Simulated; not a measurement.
# k/cubic_perovskite: the cell at several levels of theory

How does the equilibrium cell of k/cubic_perovskite, cubic perovskite A host depend on the functional? It is relaxed with PBE, r2SCAN and PBEsol. This is a trial cell built on a prototype, not taken from a measured structure, and it needn't be the compound's ground state.

The runs shown are made with an electronic-structure code. PAW datasets, plane waves, zero pressure. Computed, not measured; no magnetism was allowed, and the structure may never have been made.

### Step 1. Starting point

It is tetragonal, P4/mmm (No. 123); conventional cell a = 4.019 Å, c = 8.039 Å, 12.99 Å³ an atom. Ba has 12 O at 2.84 Å; Ti has 6 O at 2.01 Å; O has 2 Ti at 2.01 Å and 2 Ba at 2.84 Å and 2 Sr at 2.84 Å; O has 2 Ti at 2.01 Å and 4 Ba at 2.84 Å; Sr has 12 O at 2.84 Å.

Structure file:

```cif
data_structure
_symmetry_space_group_name_H-M 'P4/mmm'
_symmetry_Int_Tables_number 123
_cell_length_a 4.0194
_cell_length_b 4.0194
_cell_length_c 8.0388
_cell_angle_alpha 90.000
_cell_angle_beta 90.000
_cell_angle_gamma 90.000
_cell_volume 129.87
loop_
_atom_site_label
_atom_site_type_symbol
_atom_site_symmetry_multiplicity
_atom_site_Wyckoff_symbol
_atom_site_fract_x
_atom_site_fract_y
_atom_site_fract_z
_atom_site_occupancy
Ba1 Ba 1 a 0.00000 0.00000 0.00000 1
Ti1 Ti 2 h 0.50000 0.50000 0.25000 1
O1 O 4 i 0.00000 0.50000 0.25000 1
O2 O 1 c 0.50000 0.50000 0.00000 1
Sr1 Sr 1 b 0.00000 0.00000 0.50000 1
O3 O 1 d 0.50000 0.50000 0.50000 1
```

### Step 2. Relaxation with PBE

File input.yaml:

```yaml
crystal:
  lattice:
    - [4.01941135, 0.0, 0.0]
    - [0.0, 4.01941135, 0.0]
    - [0.0, 0.0, 8.03882269]
  atoms:
    - { symbol: Ba, position: [0.0, 0.0, 0.0] }
    - { symbol: Ti, position: [0.5, 0.5, 0.25] }
    - { symbol: O, position: [0.0, 0.5, 0.25] }
    - { symbol: O, position: [0.5, 0.0, 0.25] }
    - { symbol: O, position: [0.5, 0.5, 0.0] }
    - { symbol: Sr, position: [0.0, 0.0, 0.5] }
    - { symbol: Ti, position: [0.5, 0.5, 0.75] }
    - { symbol: O, position: [0.0, 0.5, 0.75] }
    - { symbol: O, position: [0.5, 0.0, 0.75] }
    - { symbol: O, position: [0.5, 0.5, 0.5] }
kpoints:
  mp_grid: { grid: [6, 6, 4] }
hamiltonian:
  xc: pbe
scf:
  occupations: { method: fermi_dirac, width: 0.02 }
relax:
  f_tol: 0.005
  cell: {}
```

Command:

```console
$ dft run input.yaml --threads 2 --pin off --max-ram 29491MiB --backend cpu --events-out ev --progress --plain --runs-dir out
```

Output:

```text
Engine: dft, x86_64-unknown-linux-gnu
Pseudopotentials: kind: paw
Pseudopotential: Ba, paw, valence charge 10, recommended cutoff 420 eV (normal), Ba.paw
Pseudopotential: Ti, paw, valence charge 12, recommended cutoff 420 eV (normal), Ti.paw
Pseudopotential: O, paw, valence charge 6, recommended cutoff 420 eV (normal), O.paw
Pseudopotential: Sr, paw, valence charge 10, recommended cutoff 420 eV (normal), Sr.paw
Functional definition: PBE
  parameter kappa = 0.804
  parameter beta = 0.06672455060314922
  exchange = pbe_x(kappa = kappa, mu = beta*pi^2/3)
  correlation = pbe_c(beta = beta)
Crystal: 10 atoms, lattice volume = 129.873 Å³
Basis set: ecut = 420 eV, 2547 PW (Γ), exchange–correlation on 54×54×108 points (8 copies of the dense FFT grid, shifted against one another)
Bands: 50, of which v1, the nominal top of the filled ones, is band 40 counted from 1 (39 counted from 0)
Symmetry: 16 space group operations
Space group: P4/mmm (ITA 123), of the structure as read, at distance tolerance 5.1e-5 Å
k-points: 30 of 144
Non-local potential: Ba, projectors of the file, l = 0: 3, l = 1: 2, l = 2: 2, l = 3: 2
Non-local potential: Ti, projectors of the file, l = 0: 3, l = 1: 2, l = 2: 3, l = 3: 1
Non-local potential: O, projectors of the file, l = 0: 2, l = 1: 2, l = 2: 1
Non-local potential: Sr, projectors of the file, l = 0: 3, l = 1: 2, l = 2: 2
PAW form: soft (Blöchl's): semilocal exchange-correlation on the pseudo side does not see the compensation charge
PAW one-centre angular grid: Ba, 194 points (default); XC on 64 Gauss nodes
PAW one-centre angular grid: Ti, 590 points (default); XC on 64 Gauss nodes
PAW one-centre angular grid: O, 110 points (default); XC on 64 Gauss nodes
PAW one-centre angular grid: Sr, 110 points (default); XC on 64 Gauss nodes
Initial density: superposition of atomic densities (neutral atoms: chi_scale 0, normalization atom), corrected by the library's trained network
Initial wavefunctions: pseudopotential atomic-orbital guess
Functional: x = pbe(κ = 0.804, μ = 0.2195149727645171), c = pbe(β = 0.06672455060314922)
SCF iter   1: F=—  HF=-17913.937676 eV  |F-HF|=—  |Δ(HF+E_count)|=         —  Δρ=1.86e-3  dr2=3.82e-3  ethr=1.77e-3  ⟨swp⟩=7.9  Hψ=6741  notcnv=0  defer=6
preconditioner: auto → Resta (q_TF=auto, 2.517 Å⁻¹)  ε∞=5.8  [insulator: Δε(μ)=1.735 eV  Ē_g=11.687 eV  σ=0.020 eV  W_gap=1.00  n_scr=38 (ndim 8)  ℏωp=25.7 eV  f_vac=0.001  D(μ)=0.00/eV (n_scr^D=0)  ε∞_Penn≈5.8]
SCF iter   2: F=—  HF=-17913.940403 eV  |F-HF|=—  |Δ(HF+E_count)|=   2.73e-3  Δρ=7.65e-4  dr2=5.16e-4  ethr=4.77e-6  ⟨swp⟩=3.0  Hψ=3388  notcnv=0  defer=47
SCF iter   3: F=—  HF=-17913.940654 eV  |F-HF|=—  |Δ(HF+E_count)|=   2.51e-4  Δρ=2.12e-4  dr2=6.58e-5  ethr=6.45e-7  ⟨swp⟩=2.0  Hψ=1841  notcnv=0  defer=47
SCF iter   4: F=—  HF=-17913.939169 eV  |F-HF|=—  |Δ(HF+E_count)|=   1.49e-3  Δρ=6.28e-5  dr2=6.50e-6  ethr=8.23e-8  ⟨swp⟩=2.0  Hψ=2604  notcnv=0  defer=47
SCF iter   5: F=—  HF=-17913.939169 eV  |F-HF|=—  |Δ(HF+E_count)|=   3.25e-7  Δρ=2.13e-5  dr2=7.01e-7  ethr=8.12e-9  ⟨swp⟩=2.5  Hψ=2297  notcnv=0  defer=47
SCF iter   6: F=-17913.939169 eV  HF=-17913.939169 eV  |F-HF|=2.93e-8  |Δ(HF+E_count)|=   6.04e-8  Δρ=5.58e-6  dr2=5.61e-8  ethr=1.25e-10  ⟨swp⟩=5.0  Hψ=6351  notcnv=0
SCF 1 converged in 6 iterations: F = -17913.939169 eV  dr2 = 5.61e-8
relax step   1: F+E_penalty+E_count = -17913.93916886 eV  Δ(F+E_penalty+E_count) = +0.000e0 eV  max|allowed force component| = 2.980e-1 eV/Å  Δτ_max = 0.0000 Å  P = -4.675 GPa  Ω = 129.873 Å³  (6 SCF iters, dr2 threshold 1.00e-7 eV, accepted)
Crystal: 10 atoms, lattice volume = 125.948 Å³
Basis set: ecut = 420 eV, 2459 PW (Γ), exchange–correlation on 54×54×108 points (8 copies of the dense FFT grid, shifted against one another)
Initial density: handed on by an earlier stage of this run
Initial wavefunctions: those handed on with the density
iter 1 solved again at ethr=3.25e-5 eV; its pass at ethr=3.10e-3 eV (dr2=2.60e-2 eV) is discarded
SCF iter   1: F=—  HF=-17914.049457 eV  |F-HF|=—  |Δ(HF+E_count)|=         —  Δρ=5.27e-3  dr2=2.69e-2  ethr=3.25e-5  ⟨swp⟩=3.0  Hψ=7040  notcnv=0  defer=1
preconditioner: auto → Resta (q_TF=auto, 2.530 Å⁻¹)  ε∞=5.8  [insulator: Δε(μ)=1.814 eV  Ē_g=11.925 eV  σ=0.020 eV  W_gap=1.00  n_scr=38 (ndim 8)  ℏωp=26.1 eV  f_vac=0.000  D(μ)=0.00/eV (n_scr^D=0)  ε∞_Penn≈5.8]
SCF iter   2: F=—  HF=-17914.045952 eV  |F-HF|=—  |Δ(HF+E_count)|=   3.51e-3  Δρ=2.28e-3  dr2=5.15e-3  ethr=3.25e-5  ⟨swp⟩=2.1  Hψ=2217  notcnv=0
SCF iter   3: F=—  HF=-17914.045966 eV  |F-HF|=—  |Δ(HF+E_count)|=   1.47e-5  Δρ=6.36e-4  dr2=4.93e-4  ethr=6.43e-6  ⟨swp⟩=2.3  Hψ=2390  notcnv=0
SCF iter   4: F=—  HF=-17914.044595 eV  |F-HF|=—  |Δ(HF+E_count)|=   1.37e-3  Δρ=1.30e-4  dr2=1.57e-5  ethr=6.16e-7  ⟨swp⟩=2.0  Hψ=2504  notcnv=0
SCF iter   5: F=—  HF=-17914.044602 eV  |F-HF|=—  |Δ(HF+E_count)|=   7.52e-6  Δρ=3.81e-5  dr2=1.29e-6  ethr=1.97e-8  ⟨swp⟩=2.2  Hψ=2465  notcnv=0
SCF iter   6: F=-17914.044603 eV  HF=-17914.044603 eV  |F-HF|=4.86e-8  |Δ(HF+E_count)|=   7.73e-7  Δρ=9.88e-6  dr2=1.07e-7  ethr=1.25e-9  ⟨swp⟩=4.9  Hψ=5407  notcnv=0
SCF 2 converged in 6 iterations: F = -17914.044603 eV  dr2 = 1.07e-7
relax step   2: F+E_penalty+E_count = -17914.04460321 eV  Δ(F+E_penalty+E_count) = -1.054e-1 eV  max|allowed force component| = 6.732e-1 eV/Å  Δτ_max = 0.0663 Å  P = +0.021 GPa  Ω = 125.948 Å³  energy of the carried Pulay correction = +1.327e-2 eV  (6 SCF iters, dr2 threshold 1.00e-6 eV, accepted)
Crystal: 10 atoms, lattice volume = 125.837 Å³
iter 1 solved again at ethr=1.21e-6 eV; its pass at ethr=3.10e-3 eV (dr2=9.70e-4 eV) is discarded
SCF iter   1: F=—  HF=-17914.059023 eV  |F-HF|=—  |Δ(HF+E_count)|=         —  Δρ=1.21e-3  dr2=8.92e-4  ethr=1.21e-6  ⟨swp⟩=2.8  Hψ=6112  notcnv=0
preconditioner: auto → Resta (q_TF=auto, 2.530 Å⁻¹)  ε∞=5.8  [insulator: Δε(μ)=1.810 eV  Ē_g=11.914 eV  σ=0.020 eV  W_gap=1.00  n_scr=38 (ndim 8)  ℏωp=26.1 eV  f_vac=0.000  D(μ)=0.00/eV (n_scr^D=0)  ε∞_Penn≈5.8]
SCF iter   2: F=—  HF=-17914.057516 eV  |F-HF|=—  |Δ(HF+E_count)|=   1.51e-3  Δρ=5.46e-4  dr2=1.50e-4  ethr=1.12e-6  ⟨swp⟩=2.0  Hψ=2010  notcnv=0
SCF iter   3: F=—  HF=-17914.057500 eV  |F-HF|=—  |Δ(HF+E_count)|=   1.62e-5  Δρ=1.17e-4  dr2=1.37e-5  ethr=1.87e-7  ⟨swp⟩=2.0  Hψ=2082  notcnv=0
iter 4 did not close the SCF: its close was put off for the readings that it lacked (scf_convergence_deferred on its scf_iter line)
SCF iter   4: F=-17914.057498 eV  HF=-17914.057499 eV  |F-HF|=3.75e-7  |Δ(HF+E_count)|=   1.12e-6  Δρ=1.95e-5  dr2=7.44e-7  ethr=1.71e-8  ⟨swp⟩=2.0  Hψ=2056  notcnv=0
iter 5 did not close the SCF: its close was put off for the readings that it lacked (scf_convergence_deferred on its scf_iter line)
SCF iter   5: F=-17914.057499 eV  HF=-17914.057499 eV  |F-HF|=3.95e-8  |Δ(HF+E_count)|=   5.68e-9  Δρ=8.32e-6  dr2=6.62e-8  ethr=9.30e-10  ⟨swp⟩=2.1  Hψ=2597  notcnv=0
SCF iter   6: F=-17914.057499 eV  HF=-17914.057499 eV  |F-HF|=1.36e-9  |Δ(HF+E_count)|=   5.36e-9  Δρ=1.84e-6  dr2=3.10e-9  ethr=8.27e-11  ⟨swp⟩=2.2  Hψ=5252  notcnv=0
SCF 3 converged in 6 iterations: F = -17914.057499 eV  dr2 = 3.10e-9
relax step   3: F+E_penalty+E_count = -17914.05749866 eV  Δ(F+E_penalty+E_count) = -1.290e-2 eV  max|allowed force component| = 2.469e-1 eV/Å  Δτ_max = 0.0100 Å  P = +0.233 GPa  Ω = 125.837 Å³  energy of the carried Pulay correction = +1.365e-2 eV  (6 SCF iters, dr2 threshold 1.00e-6 eV, accepted)
[... 12 lines left out ...]
relax step   4: F+E_penalty+E_count = -17914.05937787 eV  Δ(F+E_penalty+E_count) = -1.879e-3 eV  max|allowed force component| = 2.424e-3 eV/Å  Δτ_max = 0.0113 Å  P = -0.065 GPa  Ω = 126.082 Å³  energy of the carried Pulay correction = +1.281e-2 eV  (6 SCF iters, dr2 threshold 1.00e-6 eV, accepted)
[... 12 lines left out ...]
relax step   5: F+E_penalty+E_count = -17914.05957974 eV  Δ(F+E_penalty+E_count) = -2.019e-4 eV  max|allowed force component| = 9.144e-4 eV/Å  Δτ_max = 0.0004 Å  P = +0.009 GPa  Ω = 126.028 Å³  energy of the carried Pulay correction = +1.300e-2 eV  (6 SCF iters, dr2 threshold 1.63e-8 eV, accepted)
[... 10 lines left out ...]
relax step   6: F+E_penalty+E_count = -17914.04850674 eV  Δ(F+E_penalty+E_count) = +1.107e-2 eV  max|allowed force component| = 8.271e-4 eV/Å  Δτ_max = 0.0000 Å  P = -0.152 GPa  Ω = 126.028 Å³  stress off target by 1.56e-1 GPa  SCF on the basis re-selected at this cell (its energy is not comparable with the rows above)  (6 SCF iters)
[... 13 lines left out ...]
relax step   7: F+E_penalty+E_count = -17914.04893275 eV  Δ(F+E_penalty+E_count) = -4.260e-4 eV  max|allowed force component| = 3.776e-4 eV/Å  Δτ_max = 0.0001 Å  P = -0.007 GPa  Ω = 125.919 Å³  energy of the carried Pulay correction = +3.728e-4 eV  (6 SCF iters, dr2 threshold 6.08e-8 eV, accepted)
iter 1 solved again at ethr=5.02e-7 eV; its pass at ethr=3.10e-3 eV (dr2=4.01e-4 eV) is discarded
SCF iter   1: F=—  HF=-17914.049897 eV  |F-HF|=—  |Δ(HF+E_count)|=         —  Δρ=2.74e-5  dr2=4.73e-7  ethr=5.02e-7  ⟨swp⟩=3.9  Hψ=11397  notcnv=0
eigensolver tolerance schedule: the retry pair's looser diagonalisation over-reported the residual by 847.51 of it (diagonalisation noise at 0.16 of the residual, at the tolerance the schedule requests for it); recorded, not acted on — ethr = c·dr2/N_el stays at c = 1.0e-1
preconditioner: auto → Resta (q_TF=auto, 2.530 Å⁻¹)  ε∞=5.8  [insulator: Δε(μ)=1.807 eV  Ē_g=11.910 eV  σ=0.020 eV  W_gap=1.00  n_scr=38 (ndim 8)  ℏωp=26.1 eV  f_vac=0.000  D(μ)=0.00/eV (n_scr^D=0)  ε∞_Penn≈5.8]
SCF iter   2: F=—  HF=-17914.048678 eV  |F-HF|=—  |Δ(HF+E_count)|=   1.22e-3  Δρ=1.36e-5  dr2=1.14e-7  ethr=5.91e-10  ⟨swp⟩=3.0  Hψ=3825  notcnv=0
SCF iter   3: F=—  HF=-17914.048678 eV  |F-HF|=—  |Δ(HF+E_count)|=   6.75e-9  Δρ=9.05e-6  dr2=4.92e-8  ethr=1.43e-10  ⟨swp⟩=1.0  Hψ=1500  notcnv=0
SCF iter   4: F=—  HF=-17914.048678 eV  |F-HF|=—  |Δ(HF+E_count)|=   8.16e-9  Δρ=4.12e-6  dr2=1.08e-8  ethr=6.16e-11  ⟨swp⟩=1.1  Hψ=1504  notcnv=0
SCF iter   5: F=—  HF=-17914.048678 eV  |F-HF|=—  |Δ(HF+E_count)|=   1.91e-9  Δρ=2.12e-6  dr2=3.09e-9  ethr=1.35e-11  ⟨swp⟩=1.2  Hψ=1532  notcnv=0
SCF iter   6: F=—  HF=-17914.048678 eV  |F-HF|=—  |Δ(HF+E_count)|=  2.84e-10  Δρ=1.40e-6  dr2=1.32e-9  ethr=3.86e-12  ⟨swp⟩=1.5  Hψ=1520  notcnv=0
SCF iter   7: F=—  HF=-17914.048678 eV  |F-HF|=—  |Δ(HF+E_count)|=  1.82e-10  Δρ=4.17e-7  dr2=1.24e-10  ethr=1.65e-12  ⟨swp⟩=1.7  Hψ=1625  notcnv=0
SCF iter   8: F=-17914.048678 eV  HF=-17914.048678 eV  |F-HF|=1.09e-11  |Δ(HF+E_count)|=  1.82e-11  Δρ=1.69e-7  dr2=1.86e-11  ethr=1.00e-12  ⟨swp⟩=4.2  Hψ=5248  notcnv=0
SCF 8 converged in 8 iterations: F = -17914.048678 eV  dr2 = 1.86e-11
relax step   8: F+E_penalty+E_count = -17914.04867836 eV  Δ(F+E_penalty+E_count) = +2.544e-4 eV  max|allowed force component| = 3.741e-4 eV/Å  Δτ_max = 0.0000 Å  P = -0.009 GPa  Ω = 125.919 Å³  stress off target by 2.33e-2 GPa  SCF on the basis re-selected at this cell (its energy is not comparable with the rows above)  (8 SCF iters)
basis re-selected at this cell: Δ(F+E_penalty+E_count) = +2.544e-4 eV, ΔP = -0.003 GPa vs the last step (what re-selecting the basis moved, of the pressure what is left beyond the Pulay correction that the steps carried, after the strain that the cell walked since its last selection, with what the two solves' SCF thresholds leave and, on support functions, any second-order correction that the steps lacked; it is no measure of the basis error at this ecutwfc). This SCF's stress stands 2.33e-2 GPa from its target on what of the cell is left free (relax.cell.stress_tol is 5.00e-2 GPa) and its largest allowed force component is 3.74e-4 eV/Å (relax.f_tol is 5.00e-3 eV/Å): within both
SCF converged after 8 iterations
Free energy (F): -17914.048678 eV
Harris-Foulkes:  -17914.048678 eV  (|F-HF|=1.09e-11)
Internal energy: -17914.048678 eV  (E = F + TS)
E sigma→0 (E₀):  -17914.048678 eV
Fermi energy:    10.813754 eV
--- Per-component energies (eV) ---
  E_band       = -364.896568
  E_kinetic    = 2014.219345
  E_local      = -4539.475975  (includes V_loc(G=0)·N_el)
  E_nonlocal   = 551.166404
  E_hartree    = 1674.390049
  E_xc         = -987.088703
  E_vxc        = -1117.227330  (∫ρ·V_xc dr)
  E_paw        = -10957.605857  (= ΣΔE_a)
  E_vpaw       = -622.374070  (= ΣTr[D̂ρ^β])
  E_aug_tail   = 0.015054  (compensation charges beyond the density's cutoff)
  E_ewald      = -5669.668996
  E_smearing   = -0.000000  (= −TS)
  E_closure    = 0.000000  (closes the sum)
  Σ components = -17914.048678   (vs F -17914.048678, Δ=0.00e0)
--- Forces (eV/Å), atoms counted from 1 ---
  atom   1  Ba     0.00000000     0.00000000     0.00000000
  atom   2  Ti     0.00000000     0.00000000     0.00037409
  atom   3  O     -0.00000000     0.00000000     0.00001750
  atom   4  O     -0.00000000     0.00000000     0.00001750
  atom   5  O     -0.00000000    -0.00000000    -0.00000000
  atom   6  Sr    -0.00000000     0.00000000     0.00000000
  atom   7  Ti    -0.00000000     0.00000000    -0.00037409
  atom   8  O      0.00000000     0.00000000    -0.00001750
  atom   9  O      0.00000000     0.00000000    -0.00001750
  atom  10  O     -0.00000000    -0.00000000    -0.00000000
  max |Σ_I F_I| component: 1.73e-18 eV/Å
--- Stress (GPa, compression-positive) ---
       -0.002515       0.000000       0.000000
        0.000000      -0.002515       0.000000
        0.000000       0.000000      -0.023278
  P = ⅓ Tr σ = -0.0094 GPa (-0.094 kbar)
--- Relaxed structure (6 steps of the walk, 6 accepted, 2 SCFs on fresh bases) ---
  F+E_penalty+E_count = -17914.04867836 eV   max|allowed force component| = 3.741e-4 eV/Å   (the final SCF, on the basis selected at the relaxed cell)
  cell:  # Å, volume = 125.9195 Å³
    - [3.9786144177015634, 4.776911282820384e-35, 0.0]
    - [4.776911282820384e-35, 3.9786144177015634, 0.0]
    - [0.0, 0.0, 7.954800245427442]
  atoms:
    - { symbol: Ba, position: [-1.8773229907902877e-35, 2.358351912657789e-36, -3.680286022292925e-19] }
    - { symbol: Ti, position: [0.49999999999999994, 0.49999999999999994, 0.25483481153910825] }
    - { symbol: O, position: [2.5642397780485483e-36, 0.49999999999999994, 0.2578351790031436] }
    - { symbol: O, position: [0.49999999999999994, 1.1230247203132395e-37, 0.2578351790031436] }
    - { symbol: O, position: [0.49999999999999994, 0.49999999999999994, -3.680286022292925e-19] }
    - { symbol: Sr, position: [1.5479024061650724e-35, 1.1230247203132324e-37, 0.5] }
    - { symbol: Ti, position: [0.49999999999999994, 0.49999999999999994, 0.7451651884608917] }
    - { symbol: O, position: [2.189898204610803e-36, 0.49999999999999994, 0.7421648209968563] }
    - { symbol: O, position: [0.49999999999999994, -1.0107222482819096e-36, 0.7421648209968563] }
    - { symbol: O, position: [0.49999999999999994, 0.49999999999999994, 0.5] }
```

Run time: 30 s. Hardware: 2 threads of AMD EPYC 7R13 (Zen 3), shared host; peak memory 0.68 GiB.

The path of the relaxation:

```csv
step,energy change (meV/atom),largest force (eV/Å),pressure (GPa),volume (Å³/atom)
1,0.0,0.2980,-4.67,12.987
2,-10.5,0.6732,0.02,12.595
3,-11.8,0.2469,0.23,12.584
4,-12.0,0.0024,-0.07,12.608
5,-12.0,0.0009,0.01,12.603
6,-10.9,0.0008,-0.15,12.603
7,-11.0,0.0004,-0.01,12.592
8,-11.0,0.0004,-0.01,12.592
```

Step 6 solves the same cell on a plane-wave basis chosen anew, so the energy can jump there without a move.

The table lists every geometry solved, with passes on a fresh basis, whose energies don't compare exactly with the rows above.

|  | before | after | change |
| --- | --- | --- | --- |
| a (Å) | 4.019 | 3.979 | -1.01 % |
| c (Å) | 8.039 | 7.955 | -1.05 % |
| volume (Å³/atom) | 12.987 | 12.592 | -3.04 % |
| shortest distance (Å) | 2.010 | 1.950 | -2.96 % |
| space group | P4/mmm | P4/mmm | same |

[end of part 1 of 3]
